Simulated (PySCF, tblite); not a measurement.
# C2H7P: metal-cation adducts, part 2 of 3

tblite 0.8.0 and PySCF 2.14.0. Atoms count from 0. Earlier steps stand in the parts before.

### 9 Relaxing the molecule at PBE0-D3(BJ)/def2-SVP

This step treats C2H7AuP+, `CPC.[Au+]`.

What the job is given:

```
{"job": {"xc": "PBE0", "basis": "def2-SVP", "d3": "d3bj", "grid": 1, "kind": "geom"}, "charge": 1, "multiplicity": 1}
C      1.431531     0.210134    -0.045429
P      0.201154    -0.476318     1.089595
C     -1.418183     0.138803     0.567934
H      2.413144    -0.215973     0.159226
H      1.480279     1.292341     0.080514
H      1.144895    -0.017841    -1.074354
H      0.167492    -1.818953     0.776263
H     -2.206523    -0.331826     1.154509
H     -1.569652    -0.085748    -0.490094
H     -1.462229     1.218637     0.714334
Au     0.664885    -0.149260     3.292291
```

The log of the run:

```text
step   0  E = -556.90385091  max force = 0.017246
step   1  E = -556.90544035  max force = 0.003143
step   2  E = -556.90550457  max force = 0.000706
step   3  E = -556.90551176  max force = 0.000339
optimisation converged
```

Run time: 24 s. Hardware: 1 thread of Arm Neoverse V1, shared host.

The steps of the relaxation:

| step | energy from step 0 (eV) | largest force component (eV/Å) |
| --- | --- | --- |
| 0 | 0.0000 | 0.8868 |
| 1 | -0.0433 | 0.1616 |
| 2 | -0.0450 | 0.0363 |
| 3 | -0.0452 | 0.0174 |

Distances of close pairs at the start and the end, largest changes first:

| bond | before (Å) | after (Å) | change (Å) |
| --- | --- | --- | --- |
| P1–H6 | 1.379 | 1.413 | +0.033 |
| P1–Au10 | 2.275 | 2.256 | -0.018 |
| C2–H7 | 1.090 | 1.099 | +0.009 |
| C0–H3 | 1.090 | 1.099 | +0.009 |
| C2–H8 | 1.092 | 1.101 | +0.009 |
| C0–H5 | 1.092 | 1.101 | +0.009 |
| C2–H9 | 1.091 | 1.099 | +0.009 |
| C0–H4 | 1.091 | 1.099 | +0.009 |

The end geometry stands in the next job.

| at the end point | value |
| --- | --- |
| point group (found at 0.08 Å tolerance) | Cs |
| rotational constants (GHz, main isotopes) | 5.914, 1.416, 1.212 |

### 10 Harmonic vibrations (C₂H₇AuP+): PBE0-D3(BJ)/def2-SVP

What the job is given:

```
{"job": {"xc": "PBE0", "basis": "def2-SVP", "d3": "d3bj", "grid": 2, "kind": "hessian"}, "charge": 1, "multiplicity": 1}
C      1.449685     0.232753    -0.048221
P      0.194445    -0.487913     1.035118
C     -1.437457     0.151898     0.591501
H      2.430736    -0.212244     0.169255
H      1.499405     1.318686     0.115020
H      1.178499     0.029020    -1.095505
H      0.168310    -1.870312     0.745883
H     -2.209602    -0.340345     1.199213
H     -1.624605    -0.051589    -0.474053
H     -1.470804     1.235906     0.770974
Au     0.672138    -0.250904     3.227542
```

The log of the run:

```text
coarse grid: 43016 points
cycle   1  E = -555.8547968286  dE = -1.029e+01  |g| = 1.801e+00  |ddm| = 1.008e+01
cycle   2  E = -530.7018652040  dE =  2.515e+01  |g| = 6.197e+00  |ddm| = 3.045e+01
cycle   3  E = -556.7449720716  dE = -2.604e+01  |g| = 6.371e-01  |ddm| = 3.016e+01
cycle   4  E = -556.8406771295  dE = -9.571e-02  |g| = 5.264e-01  |ddm| = 1.905e+00
cycle   5  E = -556.9047228633  dE = -6.405e-02  |g| = 4.918e-02  |ddm| = 5.090e-01
cycle   6  E = -556.9053015926  dE = -5.787e-04  |g| = 3.062e-02  |ddm| = 9.783e-02
cycle   7  E = -556.9055041643  dE = -2.026e-04  |g| = 4.689e-03  |ddm| = 3.456e-02
cycle   8  E = -556.9055101068  dE = -5.942e-06  |g| = 2.326e-03  |ddm| = 1.002e-02
final grid: 87536 points
cycle   9  E = -556.9055275649  dE =  1.954e-07  |g| = 2.567e-03  |ddm| = 6.171e-03
cycle  10  E = -556.9055266352  dE =  9.297e-07  |g| = 3.303e-03  |ddm| = 7.139e-03
cycle  11  E = -556.9055293715  dE = -2.736e-06  |g| = 3.469e-04  |ddm| = 3.891e-03
cycle  12  E = -556.9055293978  dE = -2.623e-08  |g| = 6.011e-05  |ddm| = 4.550e-04
cycle  13  E = -556.9055293988  dE = -1.028e-09  |g| = 8.959e-06  |ddm| = 8.415e-05
cycle  14  E = -556.9055293988  dE = -3.729e-11  |g| = 1.975e-06  |ddm| = 3.700e-05
converged SCF energy = -556.9055293988

mode    cm-1
  1     163.2
  2     175.7
  3     192.2
  4     207.3
  5     246.2
  6     355.9
  7     713.1
  8     721.6
  9     776.1
 10     777.4
 11     853.5
 12     964.9
 13     988.7
 14    1023.2
 15    1302.8
 16    1317.3
 17    1411.8
 18    1417.3
 19    1423.9
 20    1432.1
 21    2507.6
 22    3070.3
 23    3070.6
 24    3188.7
 25    3189.0
 26    3201.4
 27    3201.9
ZPE 226.656  H(298)-E 246.547  G(298)-E 141.662 kJ/mol  S 351.79 J/(mol K)
```

Wall time 3.3 min (1 thread of Arm Neoverse V1, shared host); peak memory 1.6 GiB.

Zero-point energy 226.66 kJ/mol (xTB gave 218.38).

### 11 Single point (C₂H₇AuP+): wB97X-D3(BJ)/def2-TZVP

Geometry: PBE0-D3(BJ)/def2-SVP.

Settings changed since step 10:

```diff
@@ -1,2 +1,2 @@
-{"job": {"xc": "PBE0", "basis": "def2-SVP", "d3": "d3bj", "grid": 2, "kind": "hessian"}, "charge": 1, "multiplicity": 1}
+{"job": {"kind": "sp", "xc": "wB97X", "basis": "def2-TZVP", "d3": "d3bj", "grid": 2}, "charge": 1, "multiplicity": 1}
 C      1.449685     0.232753    -0.048221
```

The log of the run:

```text
coarse grid: 43016 points
cycle   1  E = -556.6830132141  dE = -1.388e+01  |g| = 1.956e+00  |ddm| = 8.779e+00
cycle   2  E = -549.1827640019  dE =  7.500e+00  |g| = 6.026e+00  |ddm| = 2.008e+01
cycle   3  E = -557.4304450507  dE = -8.248e+00  |g| = 2.907e-01  |ddm| = 1.972e+01
cycle   4  E = -557.4551284574  dE = -2.468e-02  |g| = 2.205e-01  |ddm| = 7.336e-01
cycle   5  E = -557.4653760676  dE = -1.025e-02  |g| = 5.022e-02  |ddm| = 1.613e-01
cycle   6  E = -557.4668072904  dE = -1.431e-03  |g| = 1.970e-02  |ddm| = 1.120e-01
cycle   7  E = -557.4671319499  dE = -3.247e-04  |g| = 7.971e-03  |ddm| = 6.499e-02
cycle   8  E = -557.4671965406  dE = -6.459e-05  |g| = 2.969e-03  |ddm| = 3.141e-02
cycle   9  E = -557.4672110312  dE = -1.449e-05  |g| = 1.092e-03  |ddm| = 1.776e-02
cycle  10  E = -557.4672128277  dE = -1.797e-06  |g| = 5.267e-04  |ddm| = 5.756e-03
final grid: 87536 points
cycle  11  E = -557.4672110674  dE = -2.642e-07  |g| = 2.909e-04  |ddm| = 1.646e-03
cycle  12  E = -557.4672111490  dE = -8.164e-08  |g| = 2.254e-04  |ddm| = 8.916e-04
cycle  13  E = -557.4672111716  dE = -2.253e-08  |g| = 9.432e-05  |ddm| = 3.658e-04
cycle  14  E = -557.4672111919  dE = -2.038e-08  |g| = 4.790e-05  |ddm| = 7.159e-04
cycle  15  E = -557.4672111932  dE = -1.264e-09  |g| = 8.721e-06  |ddm| = 1.768e-04
converged SCF energy = -557.4672111932
```

Run time: 15 s. Hardware: 1 thread of Arm Neoverse V1, shared host; peak memory 0.83 GiB.

### 12 Geometry optimisation with GFN2-xTB

This step treats C₂H₇NaP+, `CPC.[Na+]`.

What the job is given:

```
{"job": {"kind": "relax", "xc": "GFN2-xTB", "basis": "xTB"}, "charge": 1, "multiplicity": 1}
C      1.396500     0.200300    -0.073500
P      0.200100    -0.420400     1.199800
C     -1.383700     0.133500     0.508500
H      2.379800    -0.197600     0.087900
H      1.454500     1.296400     0.041000
H      1.057900    -0.035800    -1.105000
H      0.145200    -1.771000     0.737300
H     -2.220000    -0.312900     1.064400
H     -1.501800    -0.100700    -0.565700
H     -1.493100     1.228300     0.642400
Na     0.886500    -0.234300     3.992900
```

The log of the run:

```text
step      E/eV     max force
  0    -278.10528    1.032
  1    -278.14756    0.472
  2    -278.15745    0.198
  3    -278.16132    0.199
  4    -278.16561    0.265
  5    -278.16968    0.314
  6    -278.17424    0.287
  7    -278.17783    0.187
  8    -278.18060    0.137
  9    -278.18291    0.151
 10    -278.18467    0.156
 11    -278.18566    0.096
 12    -278.18616    0.073
 13    -278.18654    0.064
 14    -278.18692    0.072
 15    -278.18723    0.065
 16    -278.18742    0.041
 17    -278.18757    0.039
 18    -278.18775    0.041
 19    -278.18794    0.052
 20    -278.18807    0.033
 21    -278.18814    0.024
 22    -278.18821    0.024
 23    -278.18831    0.050
 24    -278.18844    0.064
 25    -278.18857    0.049
 26    -278.18864    0.023
 27    -278.18871    0.035
 28    -278.18882    0.045
 29    -278.18898    0.060
 30    -278.18914    0.053
 31    -278.18922    0.023
 32    -278.18927    0.021
 33    -278.18930    0.025
 34    -278.18935    0.029
 35    -278.18939    0.021
 36    -278.18940    0.007
```

Along the way: (not every step is listed)

| step | energy from step 0 (eV) | largest force (eV/Å) |
| --- | --- | --- |
| 0 | 0.0000 | 1.0325 |
| 1 | -0.0423 | 0.4720 |
| 2 | -0.0522 | 0.1977 |
| 3 | -0.0560 | 0.1987 |
| 4 | -0.0603 | 0.2647 |
| 5 | -0.0644 | 0.3145 |
| 6 | -0.0690 | 0.2866 |
| 7 | -0.0725 | 0.1866 |
| 8 | -0.0753 | 0.1366 |
| 10 | -0.0794 | 0.1564 |
| 12 | -0.0809 | 0.0730 |
| 14 | -0.0816 | 0.0717 |
| 16 | -0.0821 | 0.0412 |
| 18 | -0.0825 | 0.0409 |
| 20 | -0.0828 | 0.0333 |
| 22 | -0.0829 | 0.0241 |
| 24 | -0.0832 | 0.0638 |
| 26 | -0.0834 | 0.0235 |
| 28 | -0.0835 | 0.0453 |
| 30 | -0.0839 | 0.0526 |
| 31 | -0.0839 | 0.0233 |
| 32 | -0.0840 | 0.0215 |
| 33 | -0.0840 | 0.0255 |
| 34 | -0.0841 | 0.0293 |
| 35 | -0.0841 | 0.0215 |
| 36 | -0.0841 | 0.0066 |

Distances of close pairs at the start and the end, largest changes first:

| bond | before (Å) | after (Å) | change (Å) |
| --- | --- | --- | --- |
| P1–Na10 | 2.882 | 2.730 | -0.152 |
| P1–H6 | 1.429 | 1.392 | -0.037 |
| C0–P1 | 1.854 | 1.825 | -0.029 |
| C0–H5 | 1.111 | 1.092 | -0.019 |
| C2–H9 | 1.108 | 1.090 | -0.018 |
| C0–H3 | 1.073 | 1.089 | +0.017 |
| C2–H8 | 1.106 | 1.092 | -0.014 |
| C0–H4 | 1.104 | 1.091 | -0.013 |

The final coordinates are the input of the step that follows.

### 13 Harmonic vibrations with GFN2-xTB

What the job is given:

```
{"job": {"kind": "ir", "xc": "GFN2-xTB", "basis": "xTB"}, "charge": 1, "multiplicity": 1}
C      1.389008     0.208463    -0.052430
P      0.217205    -0.458701     1.178084
C     -1.386224     0.139201     0.543075
H      2.378272    -0.218407     0.109266
H      1.446142     1.292075     0.056141
H      1.044318    -0.038548    -1.058336
H      0.141539    -1.755776     0.678289
H     -2.201269    -0.332131     1.091108
H     -1.471372    -0.102466    -0.518024
H     -1.446244     1.219906     0.675471
Na     0.810437    -0.167781     3.827303
```

The log of the run:

```text
mode    cm-1     km/mol
  1      68.4     11.19
  2     100.1     14.78
  3     171.9     18.50
  4     181.8      0.04
  5     201.6      1.14
  6     277.5      0.32
  7     726.1      0.00
  8     739.8      9.23
  9     773.2      1.27
 10     783.1     22.90
 11     833.8     11.85
 12     931.8     50.68
 13     969.4     14.74
 14     986.4     78.28
 15    1313.7     10.77
 16    1317.9      1.67
 17    1402.6      5.83
 18    1410.6      6.83
 19    1414.2     19.83
 20    1419.0      8.29
 21    2308.2    118.22
 22    2970.7      4.05
 23    2976.3      1.25
 24    2985.8      1.91
 25    2989.9      4.92
 26    2998.3      1.43
 27    2999.9      4.97
ZPE 216.835  H(298)-E 238.176  G(298)-E 135.196 kJ/mol  S 345.40 J/(mol K)
```

The strongest bands and the atoms that carry them (share of the mass-weighted mode):

| cm⁻¹ | km/mol | atoms |
| --- | --- | --- |
| 100 | 14.8 | P1 31 %, Na10 21 %, C2 11 % |
| 172 | 18.5 | Na10 61 %, P1 21 % |
| 783 | 22.9 | P1 27 %, C2 25 %, C0 24 % |
| 932 | 50.7 | H3 19 %, H7 19 %, H5 13 %, H8 13 % |
| 969 | 14.7 | H6 47 %, H4 10 % |
| 986 | 78.3 | H6 39 %, H9 10 %, H4 10 % |
| 1414 | 19.8 | H5 27 %, H8 24 %, H3 12 %, H7 12 % |
| 2308 | 118.2 | H6 97 % |

### 14 Relaxing the molecule at PBE0-D3(BJ)/def2-SVP

This step treats C2H7NaP+, `CPC.[Na+]`.

Settings changed since step 13:

```diff
@@ -1,2 +1,2 @@
-{"job": {"kind": "ir", "xc": "GFN2-xTB", "basis": "xTB"}, "charge": 1, "multiplicity": 1}
+{"job": {"xc": "PBE0", "basis": "def2-SVP", "d3": "d3bj", "grid": 1, "kind": "geom"}, "charge": 1, "multiplicity": 1}
 C      1.389008     0.208463    -0.052430
```

The log of the run:

```text
step   0  E = -583.34949127  max force = 0.014962
step   1  E = -583.35160039  max force = 0.003115
step   2  E = -583.35178910  max force = 0.000894
step   3  E = -583.35179607  max force = 0.000192
optimisation converged
```

Wall time 11 s (1 thread of Arm Neoverse V1, shared host).

Step by step:

| step | energy from step 0 (eV) | largest force component (eV/Å) |
| --- | --- | --- |
| 0 | 0.0000 | 0.7694 |
| 1 | -0.0574 | 0.1602 |
| 2 | -0.0625 | 0.0460 |
| 3 | -0.0627 | 0.0099 |

Close pairs (by a distance rule), those that changed most:

| bond | before (Å) | after (Å) | change (Å) |
| --- | --- | --- | --- |
| P1–Na10 | 2.730 | 2.810 | +0.080 |
| P1–H6 | 1.392 | 1.421 | +0.028 |
| C2–H7 | 1.089 | 1.100 | +0.010 |
| C0–H3 | 1.089 | 1.099 | +0.010 |
| P1–C2 | 1.825 | 1.835 | +0.010 |
| C2–H9 | 1.090 | 1.100 | +0.009 |
| C0–H4 | 1.091 | 1.100 | +0.009 |
| C0–P1 | 1.825 | 1.835 | +0.009 |

The next job starts from the end point, and lists it.

| at the end point | value |
| --- | --- |
| point group (found at 0.08 Å tolerance) | Cs |
| rotational constants (GHz, main isotopes) | 6.166, 2.421, 1.893 |

### 15 Harmonic vibrations (C₂H₇NaP+): PBE0-D3(BJ)/def2-SVP

What the job is given:

```
{"job": {"xc": "PBE0", "basis": "def2-SVP", "d3": "d3bj", "grid": 2, "kind": "hessian"}, "charge": 1, "multiplicity": 1}
C      1.414416     0.218176    -0.077335
P      0.216292    -0.466918     1.131192
C     -1.413452     0.146001     0.552469
H      2.410299    -0.215862     0.091910
H      1.484027     1.307942     0.054138
H      1.103101     0.003337    -1.109707
H      0.158220    -1.824555     0.717132
H     -2.221312    -0.334326     1.123056
H     -1.559460    -0.064434    -0.516788
H     -1.474092     1.232425     0.712876
Na     0.810536    -0.229431     3.867612
```

The log of the run:

```text
coarse grid: 9760 points
cycle   1  E = -583.2724930076  dE =  1.596e-01  |g| = 2.717e-01  |ddm| = 2.909e+00
cycle   2  E = -583.2686881841  dE =  3.805e-03  |g| = 2.996e-01  |ddm| = 5.888e-01
cycle   3  E = -583.2931368422  dE = -2.445e-02  |g| = 1.819e-02  |ddm| = 2.764e-01
cycle   4  E = -583.2932288696  dE = -9.203e-05  |g| = 5.446e-03  |ddm| = 2.596e-02
cycle   5  E = -583.2932383531  dE = -9.484e-06  |g| = 9.748e-04  |ddm| = 8.305e-03
final grid: 83264 points
cycle   6  E = -583.3517978603  dE = -1.267e-05  |g| = 6.439e-03  |ddm| = 2.256e-02
cycle   7  E = -583.3517934889  dE =  4.371e-06  |g| = 7.571e-03  |ddm| = 1.203e-02
cycle   8  E = -583.3518087717  dE = -1.528e-05  |g| = 2.161e-04  |ddm| = 6.737e-03
cycle   9  E = -583.3518087873  dE = -1.567e-08  |g| = 4.332e-05  |ddm| = 3.410e-04
cycle  10  E = -583.3518087879  dE = -5.084e-10  |g| = 1.404e-05  |ddm| = 7.393e-05
cycle  11  E = -583.3518087879  dE = -6.219e-11  |g| = 2.845e-06  |ddm| = 2.286e-05
converged SCF energy = -583.3518087879

mode    cm-1
  1      88.8
  2     117.7
  3     183.6
  4     190.9
  5     199.6
  6     268.1
  7     691.9
  8     715.4
  9     730.8
 10     758.1
 11     833.6
 12     965.2
 13     997.7
 14    1022.4
 15    1302.2
 16    1318.6
 17    1428.0
 18    1434.5
 19    1441.5
 20    1445.1
 21    2451.5
 22    3069.1
 23    3071.2
 24    3184.1
 25    3185.0
 26    3187.5
 27    3189.1
ZPE 224.126  H(298)-E 245.297  G(298)-E 142.644 kJ/mol  S 344.30 J/(mol K)
```

Wall time 1.7 min (1 thread of Arm Neoverse V1, shared host); peak memory 1.4 GiB.

Zero-point energy 224.13 kJ/mol (xTB gave 216.84).

### 16 Single point (C₂H₇NaP+): wB97X-D3(BJ)/def2-TZVP

Geometry: PBE0-D3(BJ)/def2-SVP.

Settings changed since step 15:

```diff
@@ -1,2 +1,2 @@
-{"job": {"xc": "PBE0", "basis": "def2-SVP", "d3": "d3bj", "grid": 2, "kind": "hessian"}, "charge": 1, "multiplicity": 1}
+{"job": {"kind": "sp", "xc": "wB97X", "basis": "def2-TZVP", "d3": "d3bj", "grid": 2}, "charge": 1, "multiplicity": 1}
 C      1.414416     0.218176    -0.077335
```

The log of the run:

```text
coarse grid: 9760 points
cycle   1  E = -584.0171061486  dE =  2.393e-01  |g| = 2.203e-01  |ddm| = 2.187e+00
cycle   2  E = -584.0317056778  dE = -1.460e-02  |g| = 9.414e-02  |ddm| = 2.834e-01
cycle   3  E = -584.0336441495  dE = -1.938e-03  |g| = 2.820e-02  |ddm| = 9.085e-02
cycle   4  E = -584.0339141359  dE = -2.700e-04  |g| = 5.722e-03  |ddm| = 3.631e-02
cycle   5  E = -584.0339275620  dE = -1.343e-05  |g| = 2.243e-03  |ddm| = 6.848e-03
cycle   6  E = -584.0339297888  dE = -2.227e-06  |g| = 3.480e-04  |ddm| = 3.061e-03
final grid: 83264 points
cycle   7  E = -584.0329151765  dE = -2.659e-05  |g| = 2.808e-03  |ddm| = 2.113e-02
cycle   8  E = -584.0329161920  dE = -1.015e-06  |g| = 1.835e-03  |ddm| = 2.793e-03
cycle   9  E = -584.0329168400  dE = -6.480e-07  |g| = 1.671e-04  |ddm| = 1.120e-03
cycle  10  E = -584.0329168521  dE = -1.210e-08  |g| = 7.811e-05  |ddm| = 2.592e-04
cycle  11  E = -584.0329168540  dE = -1.870e-09  |g| = 1.571e-05  |ddm| = 8.513e-05
converged SCF energy = -584.0329168540
```

Wall time 6.7 s (1 thread of Arm Neoverse V1, shared host); peak memory 0.76 GiB.

[end of part 2 of 3]
